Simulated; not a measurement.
# BiB: the cost of one run

Program: an electronic-structure code. Level of theory: DFT r2SCAN, scalar-relativistic, plane waves, PAW. These are calculated values, not measurements.

1 further run of the same task is left out (set aside as unsound or not needed).

**1. Starting point**

The structure is hexagonal, space group P6_3mc (No. 186). Conventional cell: a = 3.183 Å, b = 3.183 Å, c = 5.184 Å, α = 90.00°, β = 90.00°, γ = 120.00°. Ga (site symmetry 3m) is surrounded by 4 N at 1.95 Å. N (site symmetry 3m) has 4 Ga at 1.95 Å as nearest neighbours.

As a file:

```xyz
4
Lattice="3.1831 0.0000 0.0000 -1.5915 2.7566 0.0000 0.0000 0.0000 5.1836" Properties=species:S:1:pos:R:3 pbc="T T T"
Ga    1.5915    0.9189    2.5872
Ga    0.0000    1.8378    5.1790
N     1.5915    0.9189    4.5403
N     0.0000    1.8378    1.9485
```

It goes back to an entry of the Materials Project.

It is the result of an earlier relaxation at this level (volume 11.37 Å³/atom; gap on the mesh: 2.35 eV).

**2. Ga → B, N → Bi: the starting cell**

The start of BiB: fractional positions of relaxed GaN, cell scaled by 1.126, a guess from tabulated radii.

**3. Probe: one point at the start (BiB)**

Contents of input.yaml:

```yaml
crystal:
  lattice:
    - [3.5856188964, 0.0, 0.0]
    - [-1.7928094482, 3.1052370526, 0.0]
    - [0.0, 0.0, 5.8390785559]
  atoms:
    - { symbol: B, position: [0.6666666667, 0.3333333333, 0.4991072756] }
    - { symbol: B, position: [0.3333333333, 0.6666666667, 0.9991072756] }
    - { symbol: Bi, position: [0.6666666667, 0.3333333333, 0.8758927244] }
    - { symbol: Bi, position: [0.3333333333, 0.6666666667, 0.3758927244] }
basis:
  ecutwfc: 500
kpoints:
  mp_grid: { grid: [6, 6, 4] }
hamiltonian:
  xc: r2scan
scf:
  occupations: { method: gaussian, width: 0.1 }
output:
  forces: true
  stress: true
  eigenvalues: true
```

Started as:

```console
$ dft run input.yaml --threads 1 --pin off --max-ram 2560MiB --backend cpu --events-out ev --progress --plain --runs-dir out
```

Q: Estimate wall time and peak memory on 1 thread of Oxide Virtual Turin-like (Zen 5), shared host.

About 8.7 s, with a peak of 0.46 GiB.
